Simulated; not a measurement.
# Zr5Ti11: levels at named points, part 2 of 2

Aim: the gap, band edges and levels at named points of Zr5Ti11.

DFT PBEsol, scalar-relativistic, plane waves, PAW.

### 4 The relaxation

Input file input.yaml:

```yaml
crystal:
  lattice:
    - [-2.9919111347, -5.1979556573, -0.0058122933]
    - [5.9898753975, -0.0034947808, 0.0010525449]
    - [0.0016698, 0.0096832707, 9.5379448838]
  atoms:
    - { symbol: Ti, position: [0.1640204004, 0.8372963301, 0.1315890637] }
    - { symbol: Ti, position: [0.1628695261, 0.8331931493, 0.6204136765] }
    - { symbol: Zr, position: [0.1678615413, 0.3297495087, 0.129620047] }
    - { symbol: Ti, position: [0.1779001162, 0.3377144397, 0.6203090478] }
    - { symbol: Ti, position: [0.6683938986, 0.8317648941, 0.1299871614] }
    - { symbol: Ti, position: [0.6638007847, 0.8212798454, 0.620699261] }
    - { symbol: Zr, position: [0.6609826347, 0.3329795337, 0.1237450076] }
    - { symbol: Ti, position: [0.6619350107, 0.3417524359, 0.6245435617] }
    - { symbol: Ti, position: [0.3343982231, 0.164747959, 0.3843491007] }
    - { symbol: Ti, position: [0.328897265, 0.1626494087, 0.8646349862] }
    - { symbol: Ti, position: [0.3358738025, 0.6695268395, 0.3807008344] }
    - { symbol: Zr, position: [0.3369897984, 0.6701205281, 0.8712936654] }
    - { symbol: Zr, position: [0.8302019447, 0.1635614974, 0.3850264712] }
    - { symbol: Zr, position: [0.8355736041, 0.1628808833, 0.8636903121] }
    - { symbol: Ti, position: [0.8314594173, 0.6659321996, 0.3797051745] }
    - { symbol: Ti, position: [0.8388420322, 0.6748505477, 0.869692629] }
basis:
  ecutwfc: 420
kpoints:
  mp_grid: { grid: [8, 8, 4] }
hamiltonian:
  xc: pbesol
scf:
  occupations: { method: gaussian, width: 0.1 }
output:
  forces: true
  stress: true
  eigenvalues: true
relax:
  adjacent_minimum: "off"
  f_tol: 0.005
  max_steps: 80
  cell: { stress_tol: 0.05 }
```

Started as:

```sh
$ dft run input.yaml --threads 4 --pin off --max-ram 10240MiB --backend cpu --events-out ev --progress --plain --runs-dir out
```

The program printed:

```text
Warning: RAYON_NUM_THREADS=4 ignored (pool sized by the plan → 4); use --threads N
Engine: dft, aarch64-unknown-linux-gnu
Pseudopotentials: kind: paw
Pseudopotential: Ti, paw, valence charge 12, recommended cutoff 420 eV (normal), Ti.paw
Pseudopotential: Zr, paw, valence charge 12, recommended cutoff 420 eV (normal), Zr.paw
Functional definition: PBEsol
  exchange = pbesol_x
  correlation = pbesol_c
Crystal: 16 atoms, lattice volume = 297.064 Å³
Basis set: ecut = 420 eV, 5771 PW (Γ), exchange–correlation on 90×90×128 points (8 copies of the dense FFT grid, shifted against one another)
Bands: 116, of which v1, the nominal top of the filled ones, is band 96 counted from 1 (95 counted from 0)
Symmetry: 1 space group operations
Space group: P1 (ITA 1), of the structure as read, at distance tolerance 6.7e-5 Å
k-points: 132 of 256 (time reversal used)
Non-local potential: Ti, projectors of the file, l = 0: 3, l = 1: 2, l = 2: 3, l = 3: 1
Non-local potential: Zr, projectors of the file, l = 0: 3, l = 1: 2, l = 2: 2, l = 3: 2
PAW form: soft (Blöchl's): semilocal exchange-correlation on the pseudo side does not see the compensation charge
PAW frozen core: Ti, regenerated for the run's functional, and the local potential with it (the file was generated under x = pbe(κ = 0.804, μ = 0.2195149727645171), c = pbe(β = 0.06672455060314922))
PAW frozen core: Zr, regenerated for the run's functional, and the local potential with it (the file was generated under x = pbe(κ = 0.804, μ = 0.2195149727645171), c = pbe(β = 0.06672455060314922))
PAW one-centre angular grid: Ti, 590 points (default); XC on 64 Gauss nodes
PAW one-centre angular grid: Zr, 590 points (default); XC on 64 Gauss nodes
Initial density: superposition of atomic densities (neutral atoms: chi_scale 0, normalization atom), corrected by the library's trained network
Initial wavefunctions: pseudopotential atomic-orbital guess
Functional: x = pbesol(κ = 0.804, μ = 0.12345679012345678), c = pbesol(β = 0.046)
SCF iter   1: F=—  HF=-47855.341646 eV  |F-HF|=—  |Δ(HF+E_count)|=         —  Δρ=1.19e-2  dr2=2.33e0  ethr=1.77e-3  ⟨swp⟩=6.3  Hψ=60073  notcnv=0
preconditioner: auto → Kerker (q_TF=auto, 2.537 Å⁻¹)  [metal: Δε(μ)=0.002 eV  Ē_g=2.460 eV  σ=0.100 eV  W_gap=0.01  n_scr=96 (ndim 8)  ℏωp=17.2 eV  f_vac=0.000  D(μ)=15.90/eV (n_scr^D=134)]
SCF iter   2: F=—  HF=-47855.263961 eV  |F-HF|=—  |Δ(HF+E_count)|=   7.77e-2  Δρ=5.06e-3  dr2=4.13e-1  ethr=1.22e-3  ⟨swp⟩=2.0  Hψ=19026  notcnv=0  defer=669
SCF iter   3: F=—  HF=-47855.247456 eV  |F-HF|=—  |Δ(HF+E_count)|=   1.65e-2  Δρ=7.95e-4  dr2=1.55e-3  ethr=2.15e-4  ⟨swp⟩=1.6  Hψ=14779  notcnv=0  defer=731
SCF iter   4: F=—  HF=-47855.247501 eV  |F-HF|=—  |Δ(HF+E_count)|=   4.56e-5  Δρ=2.14e-4  dr2=1.91e-4  ethr=8.08e-7  ⟨swp⟩=2.0  Hψ=18697  notcnv=0  defer=731
SCF iter   5: F=—  HF=-47855.247475 eV  |F-HF|=—  |Δ(HF+E_count)|=   2.66e-5  Δρ=5.36e-5  dr2=1.49e-5  ethr=9.97e-8  ⟨swp⟩=2.0  Hψ=20544  notcnv=0  defer=731
SCF iter   6: F=—  HF=-47855.247731 eV  |F-HF|=—  |Δ(HF+E_count)|=   2.56e-4  Δρ=1.31e-5  dr2=5.38e-7  ethr=7.77e-9  ⟨swp⟩=2.0  Hψ=24803  notcnv=0  defer=751
SCF iter   7: F=-47855.247731 eV  HF=-47855.247731 eV  |F-HF|=8.20e-8  |Δ(HF+E_count)|=   6.33e-8  Δρ=3.59e-6  dr2=9.14e-8  ethr=5.21e-11  ⟨swp⟩=9.9  Hψ=60349  notcnv=0
SCF 1 converged in 7 iterations: F = -47855.247731 eV  dr2 = 9.14e-8
relax step   1: F+E_penalty+E_count = -47855.24773061 eV  Δ(F+E_penalty+E_count) = +0.000e0 eV  max|allowed force component| = 3.639e-2 eV/Å  Δτ_max = 0.0000 Å  P = -0.113 GPa  Ω = 297.064 Å³  (7 SCF iters, dr2 threshold 1.00e-7 eV, accepted)
[... 13 lines left out ...]
relax step   2: F+E_penalty+E_count = -47855.24802249 eV  Δ(F+E_penalty+E_count) = -2.919e-4 eV  max|allowed force component| = 3.963e-2 eV/Å  Δτ_max = 0.0156 Å  P = +0.200 GPa  Ω = 296.200 Å³  energy of the carried Pulay correction = +7.050e-5 eV  (6 SCF iters, dr2 threshold 8.27e-8 eV, accepted)
[... 12 lines left out ...]
relax step   3: F+E_penalty+E_count = -47855.24893788 eV  Δ(F+E_penalty+E_count) = -9.154e-4 eV  max|allowed force component| = 8.872e-3 eV/Å  Δτ_max = 0.0063 Å  P = +0.005 GPa  Ω = 296.736 Å³  energy of the carried Pulay correction = +2.678e-5 eV  (6 SCF iters, dr2 threshold 1.46e-7 eV, accepted)
[... 12 lines left out ...]
relax step   4: F+E_penalty+E_count = -47855.24901689 eV  Δ(F+E_penalty+E_count) = -7.901e-5 eV  max|allowed force component| = 6.210e-3 eV/Å  Δτ_max = 0.0046 Å  P = -0.001 GPa  Ω = 296.754 Å³  energy of the carried Pulay correction = +2.525e-5 eV  (6 SCF iters, dr2 threshold 4.92e-9 eV, accepted)
[... 11 lines left out ...]
relax step   5: F+E_penalty+E_count = -47855.24903386 eV  Δ(F+E_penalty+E_count) = -1.697e-5 eV  max|allowed force component| = 1.051e-3 eV/Å  Δτ_max = 0.0014 Å  P = +0.000 GPa  Ω = 296.750 Å³  energy of the carried Pulay correction = +2.562e-5 eV  (6 SCF iters, dr2 threshold 2.41e-9 eV, accepted)
[... 18 lines left out ...]
relax step   6: F+E_penalty+E_count = -47855.24901023 eV  Δ(F+E_penalty+E_count) = +2.363e-5 eV  max|allowed force component| = 1.050e-3 eV/Å  Δτ_max = 0.0000 Å  P = +0.000 GPa  Ω = 296.750 Å³  stress off target by 3.26e-3 GPa  SCF on the basis re-selected at this cell (its energy is not comparable with the rows above)  (8 SCF iters)
basis re-selected at this cell: Δ(F+E_penalty+E_count) = +2.363e-5 eV, ΔP = -0.000 GPa vs the last step (what re-selecting the basis moved, of the pressure what is left beyond the Pulay correction that the steps carried, after the strain that the cell walked since its last selection, with what the two solves' SCF thresholds leave and, on support functions, any second-order correction that the steps lacked; it is no measure of the basis error at this ecutwfc). The dense FFT grid was sized anew with the basis: this SCF ran on 45×40×64 points, the steps before it on 45×45×64, so part of this shift can come from that change (see relax.cell in the input reference). This SCF's stress stands 3.26e-3 GPa from its target on what of the cell is left free (relax.cell.stress_tol is 5.00e-2 GPa) and its largest allowed force component is 1.05e-3 eV/Å (relax.f_tol is 5.00e-3 eV/Å): within both
SCF converged after 8 iterations
Free energy (F): -47855.249010 eV
Harris-Foulkes:  -47855.249010 eV  (|F-HF|=0.00e0)
Internal energy: -47855.165081 eV  (E = F + TS)
E sigma→0 (E₀):  -47855.207046 eV
Entropy (-TS):   -0.083929 eV (-5.246 meV/atom)
Fermi energy:    14.035122 eV
--- Per-component energies (eV) ---
  E_band       = -2102.786677
  E_kinetic    = 4670.828262
  E_local      = -12031.821019  (includes V_loc(G=0)·N_el)
  E_nonlocal   = 517.547682
  E_hartree    = 4659.040445
  E_xc         = -1868.640175
  E_vxc        = -2291.824591  (∫ρ·V_xc dr)
  E_paw        = -25749.495841  (= ΣΔE_a)
  E_vpaw       = -2285.599308  (= ΣTr[D̂ρ^β])
  E_aug_tail   = 0.001411  (compensation charges beyond the density's cutoff)
  E_ewald      = -18054.987676
  E_core_change = 2.361830  (= ΣΔE_core)
  E_smearing   = -0.083929  (= −TS)
  E_closure    = -0.000000  (closes the sum)
  Σ components = -47855.249010   (vs F -47855.249010, Δ=0.00e0)
--- Forces (eV/Å), atoms counted from 1 ---
  atom   1  Ti    -0.00004952    -0.00104964     0.00040851
  atom   2  Ti    -0.00037900     0.00047184     0.00092718
  atom   3  Zr     0.00017436     0.00077145     0.00045026
  atom   4  Ti    -0.00029987     0.00001237    -0.00012486
  atom   5  Ti    -0.00018589    -0.00002741    -0.00001757
  atom   6  Ti    -0.00018225     0.00086022     0.00093646
  atom   7  Zr    -0.00026570     0.00009662     0.00100152
  atom   8  Ti    -0.00013461     0.00018156    -0.00035328
  atom   9  Ti     0.00027897    -0.00074111    -0.00065128
  atom  10  Ti    -0.00022284    -0.00034099    -0.00046124
  atom  11  Ti     0.00038578     0.00007900     0.00014183
  atom  12  Zr     0.00021496     0.00009432    -0.00077451
  atom  13  Zr     0.00045885    -0.00021511    -0.00089145
  atom  14  Zr     0.00044630     0.00009077     0.00022989
  atom  15  Ti    -0.00042428    -0.00029916    -0.00026043
  atom  16  Ti     0.00018473     0.00001527    -0.00056106
  max |Σ_I F_I| component: 9.23e-9 eV/Å
--- Stress (GPa, compression-positive) ---
        0.000301      -0.002760       0.000446
       -0.002760       0.000675       0.000546
        0.000446       0.000546      -0.000424
  P = ⅓ Tr σ = 0.0002 GPa (0.002 kbar)
--- Band table (eV; the first three rows and the last of 132) ---
  k-point 0: bands = ["-42.5509", "-42.5026", "-42.4876", "-42.4718", "-42.4653", "-42.4643", "-42.4606", "-42.4530", "-42.4514", "-42.4342", "-42.4270", "-34.2295", "-34.1715", "-34.1229", "-34.0945", "-34.0731", "-19.1767", "-19.1310", "-19.1245", "-19.1071", "-19.0794", "-19.0410", "-19.0360", "-19.0045", "-18.9627", "-18.9587", "-18.9081", "-18.9004", "-18.8983", "-18.8702", "-18.8663", "-18.8309", "-18.8141", "-18.8031", "-18.7752", "-18.7614", "-18.7557", "-18.7518", "-18.7461", "-18.7382", "-18.7304", "-18.7118", "-18.6848", "-18.6737", "-18.6643", "-18.6613", "-18.6524", "-18.6126", "-18.6087", "-12.8380", "-12.7956", "-12.6115", "-12.4571", "-12.3836", "-12.3275", "-12.2928", "-12.2441", "-12.2200", "-12.1694", "-12.1325", "-12.0729", "-12.0227", "-11.8253", "-11.8016", "7.9940", "9.8151", "9.8538", "10.9642", "11.0512", "11.1474", "11.2365", "11.2725", "11.3373", "11.3578", "11.4087", "11.5595", "11.6273", "11.6936", "11.8713", "11.8862", "11.9083", "12.0285", "12.1210", "13.0516", "13.0645", "13.0814", "13.0939", "13.1179", "13.1425", "13.5155", "13.6550", "13.7952", "14.0519", "14.0998", "14.4648", "14.4770", "14.5053", "14.5576", "14.6036", "14.6581", "14.6894", "14.6935", "14.7171", "14.7999", "14.8279", "14.8895", "14.9668", "15.2251", "15.2395", "15.2968", "15.3235", "15.3466", "15.3800", "15.4056", "15.4758", "15.5354"]
[... 3 lines left out ...]
--- Relaxed structure (5 steps of the walk, 5 accepted, 1 SCFs on fresh bases) ---
  F+E_penalty+E_count = -47855.24901023 eV   max|allowed force component| = 1.050e-3 eV/Å   (the final SCF, on the basis selected at the relaxed cell)
  cell:  # Å, volume = 296.7499 Å³
    - [-2.9884585448363605, -5.199226197018239, -0.002262177107337185]
    - [5.98182911350596, -0.0028437122590295543, 0.0011869621569124428]
    - [0.0018786055134041358, 0.0030489925667471565, 9.538922343604275]
  atoms:
    - { symbol: Ti, position: [0.16345658664945817, 0.8366040893535454, 0.13250498037163913] }
    - { symbol: Ti, position: [0.1621323632721917, 0.8331587526031696, 0.621007020685468] }
    - { symbol: Zr, position: [0.1669049635673737, 0.32846049781126985, 0.1296269862760771] }
    - { symbol: Ti, position: [0.17814748386503249, 0.33866504671302317, 0.620142291687845] }
    - { symbol: Ti, position: [0.6677689502782972, 0.8317110478230362, 0.1304721445340961] }
    - { symbol: Ti, position: [0.6633823646674207, 0.8213565071378416, 0.6208675924269138] }
    - { symbol: Zr, position: [0.6604604220772446, 0.3319480607127879, 0.12279841364574692] }
    - { symbol: Ti, position: [0.6612967518130036, 0.34219459143086467, 0.6242997103826134] }
    - { symbol: Ti, position: [0.33503692149377184, 0.16589531616318698, 0.3840333665003863] }
    - { symbol: Ti, position: [0.32913470553912066, 0.1622393203239467, 0.8641803789013721] }
    - { symbol: Ti, position: [0.33663144151093266, 0.6699641639025347, 0.381146610227976] }
    - { symbol: Zr, position: [0.3376044658978699, 0.669518099735927, 0.8723702025966982] }
    - { symbol: Zr, position: [0.8305004847613323, 0.16470227186210468, 0.38466846350106987] }
    - { symbol: Zr, position: [0.8368949782199351, 0.16266486887597958, 0.8626712214813206] }
    - { symbol: Ti, position: [0.8312869015620405, 0.6664201903912066, 0.3793379946442899] }
    - { symbol: Ti, position: [0.8393602148249751, 0.6744971753595768, 0.8698726223364879] }
```

It took 19 min on 4 threads of Arm Neoverse V1, shared host; peak memory 3.2 GiB.

The steps of the relaxation:

| step | energy from step 1 (eV/cell) | largest force component (eV/Å) | pressure (GPa) | volume (Å³) |
| --- | --- | --- | --- | --- |
| 1 | 0.0000 | 0.0364 | -0.11 | 297.06 |
| 2 | -0.0003 | 0.0396 | 0.20 | 296.20 |
| 3 | -0.0012 | 0.0089 | 0.01 | 296.74 |
| 4 | -0.0013 | 0.0062 | 0.00 | 296.75 |
| 5 | -0.0013 | 0.0011 | 0.00 | 296.75 |
| 6 | -0.0013 | 0.0010 | 0.00 | 296.75 |

Step 1 is the start. Step 6 repeats the geometry before it on a plane-wave basis chosen anew for that cell, so its energy need not be comparable with the rows above.

|  | before | after | change |
| --- | --- | --- | --- |
| a (Å) | 5.998 | 5.997 | 0.0 % |
| b (Å) | 5.990 | 5.982 | -0.1 % |
| c (Å) | 9.538 | 9.539 | 0.0 % |
| β (°) | 90.11 | 90.04 | -0.1 % |
| γ (°) | 119.89 | 119.86 | 0.0 % |
| volume (Å³/atom) | 18.57 | 18.55 | -0.1 % |
| shortest distance (Å) | 2.828 | 2.828 | 0.0 % |
| space group (0.01 Å) | P1 | P1 | same |

### 5 Levels with PBEsol

Input file input.yaml:

```yaml
crystal:
  lattice:
    - [-2.9884585448, -5.199226197, -0.0022621771]
    - [5.9818291135, -0.0028437123, 0.0011869622]
    - [0.0018786055, 0.0030489926, 9.5389223436]
  atoms:
    - { symbol: Ti, position: [0.1634565866, 0.8366040894, 0.1325049804] }
    - { symbol: Ti, position: [0.1621323633, 0.8331587526, 0.6210070207] }
    - { symbol: Zr, position: [0.1669049636, 0.3284604978, 0.1296269863] }
    - { symbol: Ti, position: [0.1781474839, 0.3386650467, 0.6201422917] }
    - { symbol: Ti, position: [0.6677689503, 0.8317110478, 0.1304721445] }
    - { symbol: Ti, position: [0.6633823647, 0.8213565071, 0.6208675924] }
    - { symbol: Zr, position: [0.6604604221, 0.3319480607, 0.1227984136] }
    - { symbol: Ti, position: [0.6612967518, 0.3421945914, 0.6242997104] }
    - { symbol: Ti, position: [0.3350369215, 0.1658953162, 0.3840333665] }
    - { symbol: Ti, position: [0.3291347055, 0.1622393203, 0.8641803789] }
    - { symbol: Ti, position: [0.3366314415, 0.6699641639, 0.3811466102] }
    - { symbol: Zr, position: [0.3376044659, 0.6695180997, 0.8723702026] }
    - { symbol: Zr, position: [0.8305004848, 0.1647022719, 0.3846684635] }
    - { symbol: Zr, position: [0.8368949782, 0.1626648689, 0.8626712215] }
    - { symbol: Ti, position: [0.8312869016, 0.6664201904, 0.3793379946] }
    - { symbol: Ti, position: [0.8393602148, 0.6744971754, 0.8698726223] }
basis:
  ecutwfc: 420
kpoints:
  mp_grid: { grid: [8, 8, 4] }
  band_path:
    path: [[0.0, 0.0, 0.0], [0.0, 0.0, -0.5], [0.0, -0.5, 0.0]]
    npoints: 1
hamiltonian:
  xc: pbesol
scf:
  occupations: { method: gaussian, width: 0.1 }
  n_extra_bands: 11
output:
  forces: true
  stress: true
  eigenvalues: true
  write_density: true
  write_potential: true
  elf: true
  volumetric_format: npy
```

Started as:

```sh
$ dft run input.yaml --threads 4 --pin off --max-ram 10240MiB --backend cpu --events-out ev --progress --plain --runs-dir out
```

The program printed (excerpt; [...] marks lines left out):

```text
Warning: RAYON_NUM_THREADS=4 ignored (pool sized by the plan → 4); use --threads N
scf.n_extra_bands = 11 over 96 filled bands (N_el = 192.0): the run solves 107 bands
[...]
Pseudopotentials: kind: paw
Pseudopotential: Ti, paw, valence charge 12, recommended cutoff 420 eV (normal), Ti.paw
Pseudopotential: Zr, paw, valence charge 12, recommended cutoff 420 eV (normal), Zr.paw
Functional definition: PBEsol
[...]
Crystal: 16 atoms, lattice volume = 296.750 Å³
Basis set: ecut = 420 eV, 5767 PW (Γ), exchange–correlation on 90×80×128 points (8 copies of the dense FFT grid, shifted against one another)
Bands: 107, of which v1, the nominal top of the filled ones, is band 96 counted from 1 (95 counted from 0)
Symmetry: 1 space group operations
Space group: P1 (ITA 1), of the structure as read, at distance tolerance 6.7e-5 Å
k-points: 132 of 256 (time reversal used)
[...]
NSCF: frozen V_eff on 3 k-points
SCF converged after 9 iterations
Free energy (F): -47855.249010 eV
[...]
E sigma→0 (E₀):  -47855.207046 eV
Entropy (-TS):   -0.083929 eV (-5.246 meV/atom)
Fermi energy:    14.035124 eV
[...]
--- Forces (eV/Å), atoms counted from 1 ---
  atom   1  Ti    -0.00005463    -0.00105304     0.00040860
  atom   2  Ti    -0.00037627     0.00047142     0.00092581
  atom   3  Zr     0.00018054     0.00077096     0.00045324
  atom   4  Ti    -0.00030117     0.00001852    -0.00012602
  atom   5  Ti    -0.00018375    -0.00002285    -0.00001401
  atom   6  Ti    -0.00017553     0.00085715     0.00093262
  atom   7  Zr    -0.00026832     0.00009597     0.00100262
  atom   8  Ti    -0.00014033     0.00018077    -0.00035160
[...]
--- Stress (GPa, compression-positive) ---
        0.000314      -0.002763       0.000447
       -0.002763       0.000683       0.000544
        0.000447       0.000544      -0.000441
  P = ⅓ Tr σ = 0.0002 GPa (0.002 kbar)
--- Band table (eV; the first three rows and the last of 132) ---
[...]
```

Wall time 3.9 min (4 threads of Arm Neoverse V1, shared host); peak memory 2.9 GiB.

Levels at named points, in eV from the top of the last band filled by count:

```csv
point,band 94,band 95,band 96,band 97,band 98,band 99
Γ,-0.50,-0.13,-0.12,-0.09,-0.04,0.01
top*,-0.20,-0.04,0.00,0.02,0.05,0.07
bottom*,-1.05,-1.01,-0.91,-0.78,-0.68,-0.56
```

* Points where the relaxation's level has its edges, typed into the path; another level's edges can lie beside them.

### 6 The ladder

```csv
level,k mesh,gap (eV),least direct gap (eV),top at,bottom at,CPU time (s)
PBEsol,8×8×4,0.00,0.01,"(0.00, 0.00, -0.50)","(0.00, -0.50, 0.00)",920
```

Gaps are by band count over the mesh and the named points; a gap of 0 means that the bands overlap or touch.

### 7 Outcome

This closing draws on all 2 parts. Changes of volume or cell count from the first structure of part 1.

| quantity | value |
| --- | --- |
| relaxed cell | a = 5.982 Å, b = 5.997 Å, c = 9.539 Å, α = 89.96°, β = 89.98°, γ = 60.14° |
| space group (0.01 Å) | P1 (No. 1) |
| volume | 18.55 Å³/atom |
| formation energy (elements from runs with the same settings, not shown) | +0.05 eV/atom |
| gap, PBEsol | 0.00 eV |

What this shows: Relaxation lowered the volume by 3.8 %. At PBEsol the bands touch or overlap.
